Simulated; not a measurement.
# CdSi3: one candidate structure

Aim: relax CdSi3 from this start, TiAl3 (D0_22) type (I4/mmm, No. 139), and see where it ends.

Method: DFT PBE, scalar-relativistic, plane waves, PAW.

## (1) The structure to begin with

It takes space group I4/mmm (No. 139, tetragonal). Conventional cell: a = 3.950 Å, b = 3.950 Å, c = 8.823 Å, α = 90.00°, β = 90.00°, γ = 90.00°. Cd (site symmetry 4/mmm) is surrounded by 12 Si at 2.79 to 2.96 Å. Si (site symmetry -4m2) has 8 Si at 2.79 to 2.96 Å and 4 Cd at 2.96 Å as nearest neighbours.

Coordinates:

```cif
data_structure
_symmetry_space_group_name_H-M 'P 1'
_symmetry_Int_Tables_number 1
_cell_length_a 5.2212
_cell_length_b 5.2212
_cell_length_c 5.2212
_cell_angle_alpha 135.550
_cell_angle_beta 135.550
_cell_angle_gamma 64.676
_cell_volume 68.82
loop_
_atom_site_label
_atom_site_type_symbol
_atom_site_fract_x
_atom_site_fract_y
_atom_site_fract_z
_atom_site_occupancy
Cd1 Cd 0.00000 0.00000 0.00000 1
Si1 Si 0.50000 0.50000 0.00000 1
Si2 Si 0.25000 0.75000 0.50000 1
Si3 Si 0.75000 0.25000 0.50000 1
```

## (2) Probe: one point at the start

Contents of input.yaml:

```yaml
crystal:
  lattice:
    - [-1.9748724581, 1.9748724581, 4.411403413]
    - [1.9748724581, -1.9748724581, 4.411403413]
    - [1.9748724581, 1.9748724581, -4.411403413]
  atoms:
    - { symbol: Cd, position: [0.0, 0.0, 0.0] }
    - { symbol: Si, position: [0.5, 0.5, 0.0] }
    - { symbol: Si, position: [0.25, 0.75, 0.5] }
    - { symbol: Si, position: [0.75, 0.25, 0.5] }
basis:
  ecutwfc: 420
kpoints:
  mp_grid: { grid: [6, 6, 6] }
hamiltonian:
  xc: pbe
scf:
  occupations: { method: gaussian, width: 0.1 }
  lower_state_search: "off"
output:
  forces: true
  stress: true
  eigenvalues: true
```

Launch:

```console
dft run input.yaml --threads 1 --pin off --max-ram 2560MiB --backend cpu --events-out ev --progress --plain --runs-dir out
```

Output (excerpt; [...] marks lines left out):

```text
[...]
SCF converged after 6 iterations
Free energy (F): -10159.447190 eV
[...]
E sigma→0 (E₀):  -10159.441969 eV
Entropy (-TS):   -0.010441 eV (-2.610 meV/atom)
Fermi energy:    11.161840 eV
[...]
--- Forces (eV/Å), atoms counted from 1 ---
  atom   1  Cd     0.00000000     0.00000000     0.00000000
  atom   2  Si     0.00000000     0.00000000     0.00000000
  atom   3  Si    -0.00000000     0.00000000     0.00000000
  atom   4  Si    -0.00000000     0.00000000    -0.00000000
[...]
--- Stress (GPa, compression-positive) ---
        2.373297       0.000000       0.000000
        0.000000       2.373297      -0.000000
        0.000000      -0.000000       0.146922
  P = ⅓ Tr σ = 1.6312 GPa (16.312 kbar)
--- Band table (eV; the first three rows and the last of 30) ---
  k-point 0: bands = ["-91.7926", "-52.8513", "-52.8513", "-52.8473", "-1.3549", "1.8042", "1.9562", "2.1267", "2.1267", "2.1803", "6.3509", "6.5214", "8.1497", "9.3145", "9.3145", "10.0129", "10.0129", "11.7172", "12.0956", "12.1126"]
[...]
```

It took 2.8 s on 1 thread of Arm Neoverse V1, shared host; peak memory 0.34 GiB.

The probe gives pressure 1.6 GPa, largest force 0.00 eV/Å, gap on this mesh none (metal). By this gap the next run takes a mesh of 16×16×16.

## (3) The relaxation

input.yaml: that of step 2 with these lines changed.

```diff
@@ -13,3 +13,3 @@
 kpoints:
-  mp_grid: { grid: [6, 6, 6] }
+  mp_grid: { grid: [16, 16, 16] }
 hamiltonian:
@@ -18,3 +18,2 @@
   occupations: { method: gaussian, width: 0.1 }
-  lower_state_search: "off"
 output:
@@ -23 +22,6 @@
   eigenvalues: true
+relax:
+  adjacent_minimum: "off"
+  f_tol: 0.01
+  max_steps: 80
+  cell: { stress_tol: 0.05 }
```

Launch:

```console
dft run input.yaml --threads 1 --pin off --max-ram 2560MiB --backend cpu --events-out ev --progress --plain --runs-dir out
```

Output:

```text
Warning: RAYON_NUM_THREADS=1 ignored (pool sized by the plan → 1); use --threads N
Engine: dft, aarch64-unknown-linux-gnu
Pseudopotentials: kind: paw
Pseudopotential: Cd, paw, valence charge 20, recommended cutoff 420 eV (normal), Cd.paw
Pseudopotential: Si, paw, valence charge 4, recommended cutoff 420 eV (normal), Si.paw
Functional definition: PBE
  parameter kappa = 0.804
  parameter beta = 0.06672455060314922
  exchange = pbe_x(kappa = kappa, mu = beta*pi^2/3)
  correlation = pbe_c(beta = beta)
Crystal: 4 atoms, lattice volume = 68.820 Å³
Basis set: ecut = 420 eV, 1371 PW (Γ), exchange–correlation on 72×72×72 points (8 copies of the dense FFT grid, shifted against one another)
Bands: 20, of which v1, the nominal top of the filled ones, is band 16 counted from 1 (15 counted from 0)
Symmetry: 16 space group operations
Space group: I4/mmm (ITA 139), of the structure as read, at distance tolerance 4.1e-5 Å
k-points: 349 of 4096
Non-local potential: Cd, projectors of the file, l = 0: 3, l = 1: 2, l = 2: 2, l = 3: 1
Non-local potential: Si, projectors of the file, l = 0: 2, l = 1: 2, l = 2: 2
PAW form: soft (Blöchl's): semilocal exchange-correlation on the pseudo side does not see the compensation charge
PAW one-centre angular grid: Cd, 590 points (default); XC on 64 Gauss nodes
PAW one-centre angular grid: Si, 110 points (default); XC on 64 Gauss nodes
Initial density: superposition of atomic densities (neutral atoms: chi_scale 0, normalization atom), corrected by the library's trained network
Initial wavefunctions: pseudopotential atomic-orbital guess
Functional: x = pbe(κ = 0.804, μ = 0.2195149727645171), c = pbe(β = 0.06672455060314922)
SCF iter   1: F=—  HF=-10159.432647 eV  |F-HF|=—  |Δ(HF+E_count)|=         —  Δρ=1.69e-3  dr2=3.21e-3  ethr=1.77e-3  ⟨swp⟩=5.5  Hψ=32594  notcnv=0
preconditioner: auto → Kerker (q_TF=auto, 2.401 Å⁻¹)  [metal: Δε(μ)=0.007 eV  Ē_g=8.835 eV  σ=0.100 eV  W_gap=0.04  n_scr=14 (ndim 8)  ℏωp=21.9 eV  f_vac=0.000  D(μ)=1.87/eV (n_scr^D=10)]
SCF iter   2: F=—  HF=-10159.433442 eV  |F-HF|=—  |Δ(HF+E_count)|=   7.95e-4  Δρ=8.79e-4  dr2=8.23e-4  ethr=1.00e-5  ⟨swp⟩=2.1  Hψ=12538  notcnv=0
SCF iter   3: F=—  HF=-10159.433393 eV  |F-HF|=—  |Δ(HF+E_count)|=   4.92e-5  Δρ=2.57e-4  dr2=6.38e-5  ethr=2.57e-6  ⟨swp⟩=2.1  Hψ=8454  notcnv=0
SCF iter   4: F=—  HF=-10159.433375 eV  |F-HF|=—  |Δ(HF+E_count)|=   1.79e-5  Δρ=6.67e-5  dr2=2.78e-6  ethr=1.99e-7  ⟨swp⟩=2.2  Hψ=10543  notcnv=0
iter 5 did not close the SCF: its close was put off for the readings that it lacked (scf_convergence_deferred on its scf_iter line)
SCF iter   5: F=-10159.433375 eV  HF=-10159.433375 eV  |F-HF|=5.16e-9  |Δ(HF+E_count)|=   9.97e-8  Δρ=1.22e-5  dr2=9.24e-8  ethr=8.70e-9  ⟨swp⟩=2.2  Hψ=12444  notcnv=0
SCF iter   6: F=-10159.433375 eV  HF=-10159.433375 eV  |F-HF|=5.84e-10  |Δ(HF+E_count)|=   1.07e-8  Δρ=2.58e-6  dr2=4.21e-9  ethr=2.89e-10  ⟨swp⟩=2.7  Hψ=26284  notcnv=0
the search or the solves at the SCF's close seem to have found levels that the self-consistency loop had missed (the run counts 1). By its estimate they hold under 1e-12 electrons; where the run keeps them, the occupations were computed again with them
SCF 1 converged in 6 iterations: F = -10159.433375 eV  dr2 = 4.21e-9
relax step   1: F+E_penalty+E_count = -10159.43337513 eV  Δ(F+E_penalty+E_count) = +0.000e0 eV  max|allowed force component| = 3.816e-17 eV/Å  Δτ_max = 0.0000 Å  P = +1.987 GPa  Ω = 68.820 Å³  (6 SCF iters, dr2 threshold 1.00e-7 eV, accepted)
Crystal: 4 atoms, lattice volume = 71.569 Å³
Basis set: ecut = 420 eV, 1379 PW (Γ), exchange–correlation on 72×72×72 points (8 copies of the dense FFT grid, shifted against one another)
Initial density: handed on by an earlier stage of this run
Initial wavefunctions: those handed on with the density
iter 1 solved again at ethr=1.33e-5 eV; its pass at ethr=3.10e-3 eV (dr2=4.25e-3 eV) is discarded
SCF iter   1: F=—  HF=-10159.442998 eV  |F-HF|=—  |Δ(HF+E_count)|=         —  Δρ=1.78e-3  dr2=4.51e-3  ethr=1.33e-5  ⟨swp⟩=1.0  Hψ=40024  notcnv=0
preconditioner: auto → Kerker (q_TF=auto, 2.386 Å⁻¹)  [metal: Δε(μ)=0.013 eV  Ē_g=8.679 eV  σ=0.100 eV  W_gap=0.07  n_scr=14 (ndim 8)  ℏωp=21.5 eV  f_vac=0.000  D(μ)=1.82/eV (n_scr^D=10)]
SCF iter   2: F=—  HF=-10159.441910 eV  |F-HF|=—  |Δ(HF+E_count)|=   1.09e-3  Δρ=8.00e-4  dr2=1.22e-3  ethr=1.33e-5  ⟨swp⟩=2.2  Hψ=10694  notcnv=0
SCF iter   3: F=—  HF=-10159.441512 eV  |F-HF|=—  |Δ(HF+E_count)|=   3.97e-4  Δρ=2.77e-4  dr2=1.36e-4  ethr=3.81e-6  ⟨swp⟩=2.6  Hψ=9994  notcnv=0
SCF iter   4: F=—  HF=-10159.441462 eV  |F-HF|=—  |Δ(HF+E_count)|=   5.00e-5  Δρ=7.35e-5  dr2=2.93e-6  ethr=4.26e-7  ⟨swp⟩=2.1  Hψ=10210  notcnv=0
SCF iter   5: F=-10159.441462 eV  HF=-10159.441462 eV  |F-HF|=2.12e-8  |Δ(HF+E_count)|=   5.06e-7  Δρ=1.41e-5  dr2=9.85e-8  ethr=1.25e-9  ⟨swp⟩=6.0  Hψ=32902  notcnv=0
SCF 2 converged in 5 iterations: F = -10159.441462 eV  dr2 = 9.85e-8
relax step   2: F+E_penalty+E_count = -10159.44146176 eV  Δ(F+E_penalty+E_count) = -8.087e-3 eV  max|allowed force component| = 2.776e-17 eV/Å  Δτ_max = 0.0000 Å  P = -0.917 GPa  Ω = 71.569 Å³  energy of the carried Pulay correction = -6.624e-4 eV  (5 SCF iters, dr2 threshold 4.00e-7 eV, accepted)
Crystal: 4 atoms, lattice volume = 70.709 Å³
iter 1 solved again at ethr=1.11e-6 eV; its pass at ethr=3.10e-3 eV (dr2=3.55e-4 eV) is discarded
SCF iter   1: F=—  HF=-10159.444444 eV  |F-HF|=—  |Δ(HF+E_count)|=         —  Δρ=5.35e-4  dr2=3.77e-4  ethr=1.11e-6  ⟨swp⟩=1.1  Hψ=39535  notcnv=0
preconditioner: auto → Kerker (q_TF=auto, 2.391 Å⁻¹)  [metal: Δε(μ)=0.003 eV  Ē_g=8.679 eV  σ=0.100 eV  W_gap=0.02  n_scr=14 (ndim 8)  ℏωp=21.6 eV  f_vac=0.000  D(μ)=1.84/eV (n_scr^D=10)]
SCF iter   2: F=—  HF=-10159.444339 eV  |F-HF|=—  |Δ(HF+E_count)|=   1.05e-4  Δρ=2.36e-4  dr2=9.64e-5  ethr=1.11e-6  ⟨swp⟩=2.4  Hψ=10654  notcnv=0
SCF iter   3: F=—  HF=-10159.444307 eV  |F-HF|=—  |Δ(HF+E_count)|=   3.14e-5  Δρ=8.35e-5  dr2=1.14e-5  ethr=3.01e-7  ⟨swp⟩=2.6  Hψ=10238  notcnv=0
SCF iter   4: F=-10159.444304 eV  HF=-10159.444304 eV  |F-HF|=9.65e-8  |Δ(HF+E_count)|=   3.35e-6  Δρ=2.13e-5  dr2=2.35e-7  ethr=1.25e-9  ⟨swp⟩=3.8  Hψ=32927  notcnv=0
SCF 3 converged in 4 iterations: F = -10159.444304 eV  dr2 = 2.35e-7
relax step   3: F+E_penalty+E_count = -10159.44430384 eV  Δ(F+E_penalty+E_count) = -2.842e-3 eV  max|allowed force component| = 2.082e-17 eV/Å  Δτ_max = 0.0000 Å  P = -0.067 GPa  Ω = 70.709 Å³  energy of the carried Pulay correction = -4.559e-4 eV  (4 SCF iters, dr2 threshold 4.00e-7 eV, accepted)
[... from here on, the SCF cycles and remarks between the steps are left out ...]
relax step   4: F+E_penalty+E_count = -10159.44445501 eV  Δ(F+E_penalty+E_count) = -1.512e-4 eV  max|allowed force component| = 1.388e-17 eV/Å  Δτ_max = 0.0000 Å  P = -0.004 GPa  Ω = 70.652 Å³  energy of the carried Pulay correction = -4.398e-4 eV  (4 SCF iters, dr2 threshold 4.94e-8 eV, accepted)
relax step   5: F+E_penalty+E_count = -10159.44557922 eV  Δ(F+E_penalty+E_count) = -1.124e-3 eV  max|allowed force component| = 2.776e-17 eV/Å  Δτ_max = 0.0000 Å  P = +0.274 GPa  Ω = 70.415 Å³  energy of the carried Pulay correction = -3.591e-4 eV  (5 SCF iters, dr2 threshold 4.89e-8 eV, accepted)
relax step   6: F+E_penalty+E_count = -10159.44678960 eV  Δ(F+E_penalty+E_count) = -1.210e-3 eV  max|allowed force component| = 1.908e-17 eV/Å  Δτ_max = 0.0000 Å  P = +0.063 GPa  Ω = 70.680 Å³  energy of the carried Pulay correction = -3.989e-4 eV  (4 SCF iters, dr2 threshold 3.70e-7 eV, accepted)
relax step   7: F+E_penalty+E_count = -10159.43211847 eV  Δ(F+E_penalty+E_count) = +1.467e-2 eV  max|allowed force component| = 5.204e-18 eV/Å  Δτ_max = 0.0000 Å  P = +0.436 GPa  Ω = 70.816 Å³  energy of the carried Pulay correction = -3.484e-4 eV  (6 SCF iters, dr2 threshold 7.99e-8 eV, rejected (line search))
relax step   8: F+E_penalty+E_count = -10159.44708166 eV  Δ(F+E_penalty+E_count) = -2.921e-4 eV  max|allowed force component| = 2.776e-17 eV/Å  Δτ_max = 0.0000 Å  P = -0.012 GPa  Ω = 70.789 Å³  energy of the carried Pulay correction = -4.163e-4 eV  (8 SCF iters, accepted)
relax step   9: F+E_penalty+E_count = -10159.44710282 eV  Δ(F+E_penalty+E_count) = -2.116e-5 eV  max|allowed force component| = 7.806e-18 eV/Å  Δτ_max = 0.0000 Å  P = -0.006 GPa  Ω = 70.816 Å³  energy of the carried Pulay correction = -4.166e-4 eV  (7 SCF iters, accepted)
relax step  10: F+E_penalty+E_count = -10159.44712111 eV  Δ(F+E_penalty+E_count) = -1.828e-5 eV  max|allowed force component| = 5.204e-18 eV/Å  Δτ_max = 0.0000 Å  P = -0.003 GPa  Ω = 70.799 Å³  energy of the carried Pulay correction = -4.150e-4 eV  (6 SCF iters, accepted)
Basis set: ecut = 420 eV, 1371 PW (Γ), exchange–correlation on 80×80×80 points (8 copies of the dense FFT grid, shifted against one another)
Initial wavefunctions: pseudopotential atomic-orbital guess (no wavefunctions were taken with the density)
iter 1 solved again at ethr=1.62e-8 eV; its pass at ethr=3.10e-3 eV (dr2=5.17e-6 eV) is discarded
SCF iter   1: F=—  HF=-10159.447651 eV  |F-HF|=—  |Δ(HF+E_count)|=         —  Δρ=7.04e-5  dr2=5.40e-7  ethr=1.62e-8  ⟨swp⟩=3.1  Hψ=52542  notcnv=0
preconditioner: auto → Kerker (q_TF=auto, 2.390 Å⁻¹)  [metal: Δε(μ)=0.008 eV  Ē_g=8.675 eV  σ=0.100 eV  W_gap=0.05  n_scr=14 (ndim 8)  ℏωp=21.6 eV  f_vac=0.000  D(μ)=1.72/eV (n_scr^D=10)]
SCF iter   2: F=—  HF=-10159.447667 eV  |F-HF|=—  |Δ(HF+E_count)|=   1.66e-5  Δρ=3.59e-5  dr2=1.42e-7  ethr=1.69e-9  ⟨swp⟩=3.0  Hψ=13541  notcnv=0
SCF iter   3: F=—  HF=-10159.447668 eV  |F-HF|=—  |Δ(HF+E_count)|=   4.53e-7  Δρ=5.58e-6  dr2=3.51e-9  ethr=4.43e-10  ⟨swp⟩=2.2  Hψ=11288  notcnv=0
SCF iter   4: F=—  HF=-10159.447668 eV  |F-HF|=—  |Δ(HF+E_count)|=   1.04e-8  Δρ=5.95e-7  dr2=8.41e-11  ethr=1.10e-11  ⟨swp⟩=2.0  Hψ=12224  notcnv=0
SCF iter   5: F=-10159.447668 eV  HF=-10159.447668 eV  |F-HF|=3.64e-12  |Δ(HF+E_count)|=  1.40e-10  Δρ=7.00e-8  dr2=3.87e-12  ethr=1.00e-12  ⟨swp⟩=4.1  Hψ=24231  notcnv=0
SCF 11 converged in 5 iterations: F = -10159.447668 eV  dr2 = 3.87e-12
relax step  11: F+E_penalty+E_count = -10159.44766793 eV  Δ(F+E_penalty+E_count) = -5.468e-4 eV  max|allowed force component| = 2.255e-17 eV/Å  Δτ_max = 0.0000 Å  P = +0.000 GPa  Ω = 70.799 Å³  stress off target by 1.45e-2 GPa  SCF on the basis re-selected at this cell (its energy is not comparable with the rows above)  (5 SCF iters)
basis re-selected at this cell: Δ(F+E_penalty+E_count) = -5.468e-4 eV, ΔP = +0.003 GPa vs the last step (what re-selecting the basis moved, of the pressure what is left beyond the Pulay correction that the steps carried, after the strain that the cell walked since its last selection, with what the two solves' SCF thresholds leave and, on support functions, any second-order correction that the steps lacked; it is no measure of the basis error at this ecutwfc). The dense FFT grid was sized anew with the basis: this SCF ran on 40×40×40 points, the steps before it on 36×36×36, so part of this shift can come from that change (see relax.cell in the input reference). This SCF's stress stands 1.45e-2 GPa from its target on what of the cell is left free (relax.cell.stress_tol is 5.00e-2 GPa) and its largest allowed force component is 2.26e-17 eV/Å (relax.f_tol is 1.00e-2 eV/Å): within both
SCF converged after 5 iterations
Free energy (F): -10159.447668 eV
Harris-Foulkes:  -10159.447668 eV  (|F-HF|=3.64e-12)
Internal energy: -10159.439077 eV  (E = F + TS)
E sigma→0 (E₀):  -10159.443373 eV
Entropy (-TS):   -0.008591 eV (-2.148 meV/atom)
Fermi energy:    10.761149 eV
--- Per-component energies (eV) ---
  E_band       = -404.106038
  E_kinetic    = 620.499616
  E_local      = -4056.555439  (includes V_loc(G=0)·N_el)
  E_nonlocal   = 109.471795
  E_hartree    = 1913.724098
  E_xc         = -342.576165
  E_vxc        = -362.100829  (∫ρ·V_xc dr)
  E_paw        = -5617.648003  (= ΣΔE_a)
  E_vpaw       = -542.869396  (= ΣTr[D̂ρ^β])
  E_aug_tail   = 0.000038  (compensation charges beyond the density's cutoff)
  E_ewald      = -2786.355017
  E_smearing   = -0.008591  (= −TS)
  E_closure    = 0.000000  (closes the sum)
  Σ components = -10159.447668   (vs F -10159.447668, Δ=0.00e0)
--- Forces (eV/Å), atoms counted from 1 ---
  atom   1  Cd     0.00000000    -0.00000000     0.00000000
  atom   2  Si    -0.00000000    -0.00000000     0.00000000
  atom   3  Si     0.00000000    -0.00000000     0.00000000
  atom   4  Si     0.00000000    -0.00000000     0.00000000
  max |Σ_I F_I| component: 4.86e-17 eV/Å
--- Stress (GPa, compression-positive) ---
       -0.007148       0.000000       0.000000
        0.000000      -0.007148       0.000000
        0.000000       0.000000       0.014457
  P = ⅓ Tr σ = 0.0001 GPa (0.001 kbar)
--- Band table (eV; the first three rows and the last of 349) ---
  k-point 0: bands = ["-92.1885", "-53.2496", "-53.2496", "-53.2364", "-1.5478", "1.3554", "1.5826", "1.7779", "1.7972", "1.7972", "5.4865", "5.7668", "7.9761", "8.9448", "8.9448", "9.8093", "9.8093", "11.5849", "11.8731", "12.0116"]
  k-point 1: bands = ["-92.1885", "-53.2496", "-53.2496", "-53.2364", "-1.4732", "1.3782", "1.5942", "1.7619", "1.7819", "1.7856", "5.4994", "5.8612", "7.3709", "8.5824", "9.3958", "9.4405", "9.6903", "12.0627", "12.4279", "12.4913"]
  k-point 2: bands = ["-92.1885", "-53.2497", "-53.2497", "-53.2364", "-1.2510", "1.4392", "1.6288", "1.7161", "1.7370", "1.7564", "5.5395", "6.1355", "6.5850", "7.8803", "8.7260", "8.7489", "10.8951", "13.1035", "13.2705", "13.2717"]
  k-point 348: bands = ["-92.1885", "-53.2496", "-53.2496", "-53.2365", "-0.2353", "0.3347", "1.5366", "1.7815", "1.8582", "1.8582", "2.0745", "7.5347", "7.5347", "7.9016", "9.9517", "12.6849", "12.6849", "12.7730", "13.3175", "13.4088"]
--- Relaxed structure (10 steps of the walk, 9 accepted, 1 SCFs on fresh bases) ---
  F+E_penalty+E_count = -10159.44766793 eV   max|allowed force component| = 2.255e-17 eV/Å   (the final SCF, on the basis selected at the relaxed cell)
  cell:  # Å, volume = 70.7985 Å³
    - [-1.9542990307661094, 1.9542990307661094, 4.634277576480616]
    - [1.9542990307661094, -1.9542990307661094, 4.634277576480616]
    - [1.9542990307661094, 1.9542990307661094, -4.634277576480616]
  atoms:
    - { symbol: Cd, position: [-3.547127656924989e-33, -2.7727631533473483e-33, -6.416149424490136e-33] }
    - { symbol: Si, position: [0.5, 0.5, -1.7008405711549182e-33] }
    - { symbol: Si, position: [0.25000000000000006, 0.75, 0.5] }
    - { symbol: Si, position: [0.75, 0.25000000000000006, 0.5] }
```

Wall time 5.6 min (1 thread of Arm Neoverse V1, shared host); peak memory 0.68 GiB.

Step by step:

```
step  E - E(step 1) (eV/cell)  largest force component (eV/Å)  pressure (GPa)  volume (Å³)
   1                   0.0000                          0.0000            1.99        68.82
   2                  -0.0081                          0.0000           -0.92        71.57
   3                  -0.0109                          0.0000           -0.07        70.71
   4                  -0.0111                          0.0000            0.00        70.65
   5                  -0.0122                          0.0000            0.27        70.41
   6                  -0.0134                          0.0000            0.06        70.68
   7                   0.0013                          0.0000            0.44        70.82
   8                  -0.0137                          0.0000           -0.01        70.79
   9                  -0.0137                          0.0000           -0.01        70.82
  10                  -0.0137                          0.0000            0.00        70.80
  11                  -0.0143                          0.0000            0.00        70.80
```

Step 1 is the start. Step 11 repeats the geometry before it on a plane-wave basis chosen anew for that cell, so its energy need not be comparable with the rows above. Step 7 was tried and not accepted.

Lengths and angles in the start's conventional setting:

|  | before | after | change |
| --- | --- | --- | --- |
| a (Å) | 3.950 | 3.909 | -1.0 % |
| b (Å) | 3.950 | 3.909 | -1.0 % |
| c (Å) | 8.823 | 9.269 | +5.1 % |
| volume (Å³/atom) | 17.21 | 17.70 | +2.9 % |
| shortest distance (Å) | 2.793 | 2.764 | -1.0 % |
| space group (0.01 Å) | I4/mmm | I4/mmm | same |

The run keeps the 16 symmetry operations of the start, so it could not have lowered the symmetry.

## (4) Changing settings: mp_grid.shift [0.5, 0.5, 0.5], occupations.method fermi_dirac, occupations.width 0.05

Contents of input.yaml:

```yaml
crystal:
  lattice:
    - [-1.9542990308, 1.9542990308, 4.6342775765]
    - [1.9542990308, -1.9542990308, 4.6342775765]
    - [1.9542990308, 1.9542990308, -4.6342775765]
  atoms:
    - { symbol: Cd, position: [0.0, 0.0, 0.0] }
    - { symbol: Si, position: [0.5, 0.5, 0.0] }
    - { symbol: Si, position: [0.25, 0.75, 0.5] }
    - { symbol: Si, position: [0.75, 0.25, 0.5] }
basis:
  ecutwfc: 420
kpoints:
  mp_grid: { grid: [16, 16, 16], shift: [0.5, 0.5, 0.5] }
hamiltonian:
  xc: pbe
scf:
  occupations: { method: fermi_dirac, width: 0.05 }
output:
  forces: true
  eigenvalues: true
  stress: true
```

Launch:

```console
dft run input.yaml --threads 1 --pin off --max-ram 2560MiB --backend cpu --events-out ev --progress --plain --runs-dir out
```

Output (excerpt; [...] marks lines left out):

```text
Warning: RAYON_NUM_THREADS=1 ignored (pool sized by the plan → 1); use --threads N
[...]
[... 4 set-up lines as earlier in the session ...]
[...]
Crystal: 4 atoms, lattice volume = 70.799 Å³
Basis set: ecut = 420 eV, 1371 PW (Γ), exchange–correlation on 80×80×80 points (8 copies of the dense FFT grid, shifted against one another)
Bands: 20, of which v1, the nominal top of the filled ones, is band 16 counted from 1 (15 counted from 0)
[... 2 set-up lines as earlier in the session ...]
k-points: 344 of 4096
[...]
SCF iter   1: F=—  HF=-10159.449441 eV  |F-HF|=—  |Δ(HF+E_count)|=         —  Δρ=1.91e-3  dr2=6.66e-3  ethr=1.77e-3  ⟨swp⟩=6.0  Hψ=33332  notcnv=0
[...]
SCF converged after 6 iterations
Free energy (F): -10159.449427 eV
[...]
E sigma→0 (E₀):  -10159.441937 eV
Entropy (-TS):   -0.014980 eV (-3.745 meV/atom)
Fermi energy:    10.758494 eV
[...]
--- Forces (eV/Å), atoms counted from 1 ---
  atom   1  Cd     0.00000000     0.00000000     0.00000000
  atom   2  Si    -0.00000000     0.00000000     0.00000000
  atom   3  Si     0.00000000    -0.00000000     0.00000000
  atom   4  Si     0.00000000    -0.00000000    -0.00000000
[...]
--- Stress (GPa, compression-positive) ---
        0.080602      -0.000000       0.000000
       -0.000000       0.080602      -0.000000
        0.000000      -0.000000      -0.163758
  P = ⅓ Tr σ = -0.0009 GPa (-0.009 kbar)
--- Band table (eV; the first three rows and the last of 344) ---
  k-point 0: bands = ["-92.1890", "-53.2499", "-53.2499", "-53.2374", "-1.4666", "1.3754", "1.5934", "1.7617", "1.7819", "1.7856", "5.2591", "6.1119", "7.3614", "8.5369", "9.4052", "9.4532", "9.7413", "11.9856", "12.4377", "12.5835"]
[...]
```

It took 30 s on 1 thread of Arm Neoverse V1, shared host; peak memory 0.64 GiB.

| run | ending | energy change | pressure (GPa) | gap (eV) | force (eV/Å) | cycles | time |
| --- | --- | --- | --- | --- | --- | --- | --- |
| step 3 | converged | 0 | 0.0 | 0.00 | 0.00 | - | 5.6 min |
| variant | converged | +0.4 meV/atom (σ→0) | 0.0 | 0.00 | 0.00 | 6 | 30 s |

Changing the k-point mesh and smearing leaves the energy as it was (+0.4 meV/atom).

(Continued in part 2 of 2.)
